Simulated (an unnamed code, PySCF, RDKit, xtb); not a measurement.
# C3H8BFGe: which of the isomers drawn lies lowest?, part 3 of 3

Which of a sample of isomers of C3H8BFGe is the most stable in the gas at 298.15 K, and what are its properties? The sample is small against all isomers, and the most stable one of this formula need not be in it.

xtb, the unnamed code and PySCF; isolated molecules.

**15. NMR shieldings (GIAO PBE0/pcSseg-1)**

An in-house driver calls PySCF's response routines at GIAO PBE0/pcSseg-1; it has no typed input.

The program printed:

```text
coarse grid: 53216 points
cycle   1  E = -2319.9913566231  dE = -3.231e-01  |g| = 9.441e-01  |ddm| = 3.374e+00
cycle   2  E = -2319.9380429042  dE =  5.331e-02  |g| = 1.064e+00  |ddm| = 1.074e+00
cycle   3  E = -2320.0655578181  dE = -1.275e-01  |g| = 1.711e-01  |ddm| = 7.517e-01
cycle   4  E = -2320.0696768323  dE = -4.119e-03  |g| = 5.809e-02  |ddm| = 1.442e-01
cycle   5  E = -2320.0701589307  dE = -4.821e-04  |g| = 9.588e-03  |ddm| = 4.903e-02
cycle   6  E = -2320.0701785478  dE = -1.962e-05  |g| = 5.107e-03  |ddm| = 1.306e-02
cycle   7  E = -2320.0701850307  dE = -6.483e-06  |g| = 7.360e-04  |ddm| = 4.433e-03
final grid: 112456 points
cycle   8  E = -2320.0702059601  dE =  2.358e-08  |g| = 9.760e-04  |ddm| = 2.531e-03
cycle   9  E = -2320.0702056859  dE =  2.743e-07  |g| = 1.490e-03  |ddm| = 1.889e-03
cycle  10  E = -2320.0702061623  dE = -4.765e-07  |g| = 1.737e-04  |ddm| = 1.135e-03
cycle  11  E = -2320.0702061711  dE = -8.779e-09  |g| = 2.496e-05  |ddm| = 1.944e-04
cycle  12  E = -2320.0702061712  dE = -1.078e-10  |g| = 6.447e-06  |ddm| = 2.345e-05
converged SCF energy = -2320.0702061712

GIAO shielding tensors (ppm)
atom      isotropic    diamagn.    paramagn.     s11        s22        s33       span
  0 C       27.193     254.815    -227.622    -96.461     33.729    144.309    240.769
  1 C       26.349     261.903    -235.554    -83.191     -7.529    169.767    252.958
  2 C      162.650     246.645     -83.994    152.204    152.375    183.372     31.168
  3 B       37.704     188.740    -151.036    -23.756     61.109     75.759     99.515
  4 F      144.456     471.278    -326.822    -78.891     52.868    459.392    538.283
  5 Ge    1693.345    2758.975   -1065.629   1651.784   1689.931   1738.320     86.536
  6 H       24.838      31.871      -7.034     22.119     23.334     29.060      6.940
  7 H       24.508      30.476      -5.968     21.398     24.384     27.742      6.344
  8 H       29.615      29.749      -0.134     25.685     28.550     34.608      8.923
  9 H       29.201      29.551      -0.351     25.224     27.992     34.386      9.162
 10 H       29.216      29.417      -0.201     25.269     27.991     34.389      9.121
 11 H       27.608      28.899      -1.291     21.703     23.124     37.996     16.293
 12 H       27.931      28.453      -0.523     21.847     22.923     39.022     17.175
 13 H       27.556      29.099      -1.543     21.443     23.309     37.917     16.474
```

Isotropic shieldings (absolute, not shifts):

| atoms | shielding (ppm) |
| --- | --- |
| C1 | 27.2 |
| C2 | 26.3 |
| C3 | 162.7 |
| B4 | 37.7 |
| F5 | 144.5 |
| Ge6 | 1693.3 |
| H7 | 24.84 |
| H8 | 24.51 |
| H9 | 29.61 |
| H10 | 29.20 |
| H11 | 29.22 |
| H12 | 27.61 |
| H13 | 27.93 |
| H14 | 27.56 |

**16. The cation at the same geometry (PBE0/def2-SVPD)**

The input, input.yaml:

```yaml
crystal:
  periodic: [false, false, false]
  atoms:
    - {symbol: C, position_ang: [0.539250, -0.482320, -1.871155]}
    - {symbol: C, position_ang: [0.300173, 0.054229, -0.657754]}
    - {symbol: C, position_ang: [0.612913, 1.498686, -0.347138]}
    - {symbol: B, position_ang: [-0.318272, -0.843097, 0.453924]}
    - {symbol: F, position_ang: [-0.560257, -0.282776, 1.641081]}
    - {symbol: Ge, position_ang: [-0.791119, -2.873945, 0.248049]}
    - {symbol: H, position_ang: [0.308786, -1.528472, -2.095153]}
    - {symbol: H, position_ang: [0.973687, 0.100439, -2.692139]}
    - {symbol: H, position_ang: [1.045333, 2.024068, -1.212409]}
    - {symbol: H, position_ang: [-0.295154, 2.039552, -0.032411]}
    - {symbol: H, position_ang: [1.321265, 1.576989, 0.494456]}
    - {symbol: H, position_ang: [0.475851, -3.728044, 0.003615]}
    - {symbol: H, position_ang: [-1.488738, -3.427209, 1.509461]}
    - {symbol: H, position_ang: [-1.726536, -3.132874, -0.956517]}
basis:
  gaussian:
    orbitals: def2-SVPD
total_charge: 1
magnetization:
  spin_polarized: true
  initial_magnetization: 1
hamiltonian:
  xc: pbe0
```

On the command line:

```bash
$ dft run input.yaml --threads 4 --pin off --max-ram 7830MiB --events-out events.jsonl --progress --plain --runs-dir runs
```

The program printed (excerpt; [...] marks lines left out):

```text
Warning: RAYON_NUM_THREADS=4 ignored (pool sized by the plan → 4); use --threads N
[... 2 set-up lines as earlier in the session ...]
[...]
1807 factors; their error is unknown
[...]
mean field -63117.52708981 eV, -2319.5263379542 hartree, gradient 6.7e-6 eV, S^2 0.757695; 8 other end points of the search recorded, 0 dependent functions left out
reference -63117.52712877 eV, -2319.5263393859 hartree; 36, 35 occupied and 169, 170 virtual orbitals, 1807 factors
Total energy: -63117.52712877 eV, -2319.5263393859 hartree
```

It took 14 s on 4 threads of AMD EPYC 9R45 (Zen 5), shared host; peak memory 1.4 GiB.

Difference from the parent: 9.80 eV.

**17. The anion at the same geometry (PBE0/def2-SVPD)**

Changes to input.yaml since step 16:

```diff
@@ -18,9 +18,6 @@
 basis:
-  gaussian:
-    orbitals: def2-SVPD
-total_charge: 1
-magnetization:
-  spin_polarized: true
-  initial_magnetization: 1
-hamiltonian:
-  xc: pbe0
+  gaussian: {orbitals: def2-SVPD}
+total_charge: -1
+magnetization: {spin_polarized: true, initial_magnetization: 1}
+hamiltonian: {xc: {name: PBE0}}
+scf: {lower_state_search: "off"}
```

On the command line:

```bash
$ dft run input.yaml --threads 4 --pin off --max-ram 7830MiB --events-out events.jsonl --progress --plain --runs-dir runs
```

The program printed (excerpt; [...] marks lines left out):

```text
Warning: RAYON_NUM_THREADS=4 ignored (pool sized by the plan → 4); use --threads N
[... 2 set-up lines as earlier in the session ...]
[...]
1807 factors; their error is unknown
[...]
mean field -63127.57859730 eV, -2319.8957240412 hartree, gradient 8.5e-6 eV, S^2 0.764715; 0 other end points of the search recorded, 0 dependent functions left out
reference -63127.57864423 eV, -2319.8957257657 hartree; 37, 36 occupied and 168, 169 virtual orbitals, 1807 factors
Total energy: -63127.57864423 eV, -2319.8957257657 hartree
Checks for a lower state left out: stability, starts, cluster_reference, orbital_swaps, neighbouring_geometries, increment
```

It took 2.5 s on 4 threads of AMD EPYC 9R45 (Zen 5), shared host; peak memory 0.83 GiB.

Parent less the species with the added electron: 0.25 eV.

**18. The triplet at the same geometry (PBE0/def2-SVPD)**

Changes to input.yaml since step 17:

```diff
@@ -18,6 +18,8 @@
 basis:
-  gaussian: {orbitals: def2-SVPD}
-total_charge: -1
-magnetization: {spin_polarized: true, initial_magnetization: 1}
-hamiltonian: {xc: {name: PBE0}}
-scf: {lower_state_search: "off"}
+  gaussian:
+    orbitals: def2-SVPD
+magnetization:
+  spin_polarized: true
+  initial_magnetization: 2
+hamiltonian:
+  xc: {name: PBE0}
```

On the command line:

```bash
$ dft run input.yaml --threads 4 --pin off --max-ram 7830MiB --events-out events.jsonl --progress --plain --runs-dir runs
```

The program printed (excerpt; [...] marks lines left out):

```text
Warning: RAYON_NUM_THREADS=4 ignored (pool sized by the plan → 4); use --threads N
[... 2 set-up lines as earlier in the session ...]
[...]
1807 factors; their error is unknown
[...]
mean field -63123.86290674 eV, -2319.7591749316 hartree, gradient 1.2e-5 eV, S^2 2.006856; 2 other end points of the search recorded, 0 dependent functions left out
reference -63123.86294880 eV, -2319.7591764774 hartree; 37, 35 occupied and 168, 170 virtual orbitals, 1807 factors
Total energy: -63123.86294880 eV, -2319.7591764774 hartree
```

Wall time 4.5 s (4 threads of AMD EPYC 9R45 (Zen 5), shared host); peak memory 0.94 GiB.

It lies 3.46 eV above the singlet.

**19. Summary of results**

The summary covers parts 1 to 3.

```
                                           quantity                                                                     value
                             lowest structure found                                               C=C(C)[B](F)[GeH3], singlet
                                      next finalist                       C=CC[B](F)[GeH3], singlet, 4.1 kcal/mol higher in G
          share at equilibrium, among the finalists                                                                    99.9 %
                                             funnel  13 starts, 11 minima at GFN2-xTB, 10 screening runs, 3 relaxed, 3 ranked
                     dipole moment (PBE0/def2-SVPD)                                                                    1.91 D
                       HOMO energy (PBE0/def2-SVPD)                                                                  -7.93 eV
                       LUMO energy (PBE0/def2-SVPD)                                                                  -1.95 eV
                     HOMO–LUMO gap (PBE0/def2-SVPD)                                                                   5.97 eV
              lowest excitation (TD-PBE0/def2-SVPD)                                                       4.40 eV (f = 0.005)
       strongest of the states computed, same level                                                       5.52 eV (f = 0.160)
lowest triplet excitation, same level, Tamm-Dancoff                                                                   3.48 eV
                         vertical ionisation energy                                                                   9.80 eV
                         vertical electron affinity                                                                   0.25 eV
                      vertical triplet less singlet                                                                  +3.46 eV
```

The search ends on `C=C(C)[B](F)[GeH3]`. Among the finalists first place is clear (4.1 kcal/mol); structures outside the list aren't covered. r2SCAN-D4/def2-SVP, B3LYP-D3(BJ)/def2-SVP, HF/def2-SVP and MP2/def2-SVP already put its bonding pattern lowest among the structures in one piece; GFN2-xTB favours the singlet F[B]([GeH3])C1CC1; HF/STO-3G favours the singlet F[B]([GeH3])C1CC1 (c601b, not a finalist). 3 minima inside the window were never screened. Lowest found is not proven lowest: the search is finite, and each finalist counts with one conformer. Only 4 drawn patterns were tried, so whole families of isomers are missing, and the result ranks this sample alone.
